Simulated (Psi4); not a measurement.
# U-r2SCAN/def2-TZVP (sweep point 3) run of CoCl2 (SMILES [Cl][Co][Cl])

What is the vertical quartet–doublet gap of CoCl2 at U-r2SCAN/def2-TZVP (sweep point 3)? 

Program for the calculation: Psi4 1.11.

1 further run of the same task is left out (it didn't finish).

## 1. Starting point

CoCl2: 3 atoms, total charge 0, spin state quartet. SMILES: `[Cl][Co][Cl]`. The shape comes from GFN2-xTB, which is rough for such elements, and wasn't checked as a minimum.

Bond lengths: Co1–Cl2 1.947 Å, Co1–Cl3 1.948 Å. Angles: Cl2–Co1–Cl3 180.0°.

## 2. A single-point energy at U-r2SCAN/def2-TZVP (sweep point 3)

Input file input.in:

```
memory 1600 MB

molecule geom {
  0 4
  Co     0.00032125     0.00018897     0.00043464
  Cl    -0.02828920    -0.03541347     3.67961802
  Cl     0.02794905     0.03522449    -3.68007155
  units bohr
  symmetry c1
}

set {
  basis def2-TZVP
  reference uks
  puream true
  scf_type pk
  dft_radial_points 99
  dft_spherical_points 590
  maxiter 150
}

energy('r2scan')
```

The run is started by

```bash
$ psi4 -i input.in -o input.out -n 1
```

input.out:

```text
[...]
  Running in c1 symmetry.
[...]
  Nuclear repulsion =  288.713282683291482
[...]
  Multiplicity = 4
[...]
  Nalpha       = 32
  Nbeta        = 29
[...]
    Number of basis functions: 119
[...]
   @UKS iter   1: -2296.45833812054116    5.98196e+00   4.42931e-02 DIIS/ADIIS
[...]
   @UKS iter  18: -2303.22876723488389   -2.53126e-07   6.06332e-07 DIIS
[...]
   @S^2 Observed:                3.762350863E+00
[...]
    Orbital Energies [Eh]
    ---------------------
    Alpha Occupied:
       1A   -277.131112     2A   -101.198626     3A   -101.198544
       4A    -32.818098     5A    -28.431728     6A    -28.431724
       7A    -28.426652     8A     -9.376577     9A     -9.376484
      10A     -7.115324    11A     -7.115323    12A     -7.115229
      13A     -7.115229    14A     -7.114776    15A     -7.114685
      16A     -3.854720    17A     -2.525943    18A     -2.525934
      19A     -2.525426    20A     -0.808121    21A     -0.790289
      22A     -0.443597    23A     -0.420933    24A     -0.420931
      25A     -0.390645    26A     -0.349061    27A     -0.342086
      28A     -0.335897    29A     -0.335896    30A     -0.292281
      31A     -0.289276    32A     -0.289276
[...]
  @UKS Final Energy: -2303.22876723488389
   => Energetics <=
    Nuclear Repulsion Energy =            288.7132826832914816
    One-Electron Energy =               -3761.2738907277498583
    Two-Electron Energy =                1285.2116622048106365
    DFT Exchange-Correlation Energy =    -115.8798213952360783
    Empirical Dispersion Energy =           0.0000000000000000
    VV10 Nonlocal Energy =                  0.0000000000000000
    Total Energy =                      -2303.2287672348838896
[...]
 Multipole Moments:
 ------------------------------------------------------------------------------------
     Multipole            Electronic (a.u.)      Nuclear  (a.u.)        Total (a.u.)
 ------------------------------------------------------------------------------------
 L = 1.  Multiply by 2.5417464519 to convert [e a0] to [Debye]
 Dipole X            :         -0.0007411            0.0005080           -0.0002331
 Dipole Y            :          0.0017810           -0.0005923            0.0011887
 Dipole Z            :         -0.0000001            0.0000000           -0.0000001
 Magnitude           :                                                    0.0012113
[...]
```

Run time: 53 s. Hardware: 1 thread of Intel Xeon Platinum 8375C at 2.90GHz (Ice Lake), shared host; peak memory 0.75 GiB.

## 3. The doublet

Input file input.inp:

```
memory 1600 mb

molecule {
  0 2
  Co     0.00032125     0.00018897     0.00043464
  Cl    -0.02828920    -0.03541347     3.67961802
  Cl     0.02794905     0.03522449    -3.68007155
  units bohr
  symmetry c1
}

set {
  basis                def2-TZVP
  reference            uks
  puream               true
  scf_type             pk
  dft_radial_points    99
  dft_spherical_points 590
  maxiter              150
}

energy("r2scan")
```

The run is started by

```bash
$ psi4 -i input.inp -o input.out -n 1
```

input.out:

```text
[...]
  Running in c1 symmetry.
[...]
  Nuclear repulsion =  288.713282683291482
[...]
  Multiplicity = 2
[...]
  Nalpha       = 31
  Nbeta        = 30
[...]
    Number of basis functions: 119
[...]
   @UKS iter   1: -2296.37425030250370    6.06605e+00   4.43777e-02 DIIS/ADIIS
[...]
   @UKS iter  42: -2303.19852545058347   -2.47086e-07   5.49708e-07 DIIS
[...]
   @S^2 Observed:                1.755795713E+00
[...]
    Orbital Energies [Eh]
    ---------------------
    Alpha Occupied:
       1A   -277.108531     2A   -101.198968     3A   -101.198897
       4A    -32.772524     5A    -28.392619     6A    -28.388839
       7A    -28.387477     8A     -9.377618     9A     -9.377537
      10A     -7.115621    11A     -7.115542    12A     -7.115539
      13A     -7.115457    14A     -7.114544    15A     -7.114464
      16A     -3.786454    17A     -2.460788    18A     -2.459352
      19A     -2.458442    20A     -0.800434    21A     -0.782333
      22A     -0.435453    23A     -0.391050    24A     -0.359047
      25A     -0.345235    26A     -0.341666    27A     -0.330118
      28A     -0.323969    29A     -0.295308    30A     -0.269691
      31A     -0.266181
[...]
  @UKS Final Energy: -2303.19852545058347
   => Energetics <=
    Nuclear Repulsion Energy =            288.7132826832914816
    One-Electron Energy =               -3761.8620132786904833
    Two-Electron Energy =                1285.8109999190214694
    DFT Exchange-Correlation Energy =    -115.8607947742059565
    Empirical Dispersion Energy =           0.0000000000000000
    VV10 Nonlocal Energy =                  0.0000000000000000
    Total Energy =                      -2303.1985254505834746
[...]
 Multipole Moments:
 ------------------------------------------------------------------------------------
     Multipole            Electronic (a.u.)      Nuclear  (a.u.)        Total (a.u.)
 ------------------------------------------------------------------------------------
 L = 1.  Multiply by 2.5417464519 to convert [e a0] to [Debye]
 Dipole X            :         -0.0007908            0.0005080           -0.0002828
 Dipole Y            :          0.0017849           -0.0005923            0.0011926
 Dipole Z            :         -0.0000260            0.0000000           -0.0000260
 Magnitude           :                                                    0.0012260
[...]
```

It took 1.8 min on 1 thread of Intel Xeon Platinum 8375C at 2.90GHz (Ice Lake), shared host; peak memory 0.75 GiB.

## 4. Outcome

Level: U-r2SCAN/def2-TZVP (sweep point 3).

| quantity | value |
| --- | --- |
| quartet: total energy | -2303.22877 Eh |
| quartet: dipole moment | 0.00 D |
| quartet: HOMO energy (highest over α and β) | -6.87 eV |
| quartet: LUMO energy (lowest over α and β) | -5.31 eV |
| quartet: ⟨S²⟩ | 3.762 |
| doublet: total energy | -2303.19853 Eh |
| doublet: dipole moment | 0.00 D |
| doublet: HOMO energy (highest over α and β) | -6.89 eV |
| doublet: LUMO energy (lowest over α and β) | -6.10 eV |
| doublet: ⟨S²⟩ | 1.756 |
| vertical energy of the doublet above the quartet | 0.823 eV |

At this shape the doublet lies 0.82 eV (19.0 kcal/mol) above the quartet. ⟨S²⟩ (doublet) is 1.76 where a pure doublet has 0.75: the reference is spin-contaminated.
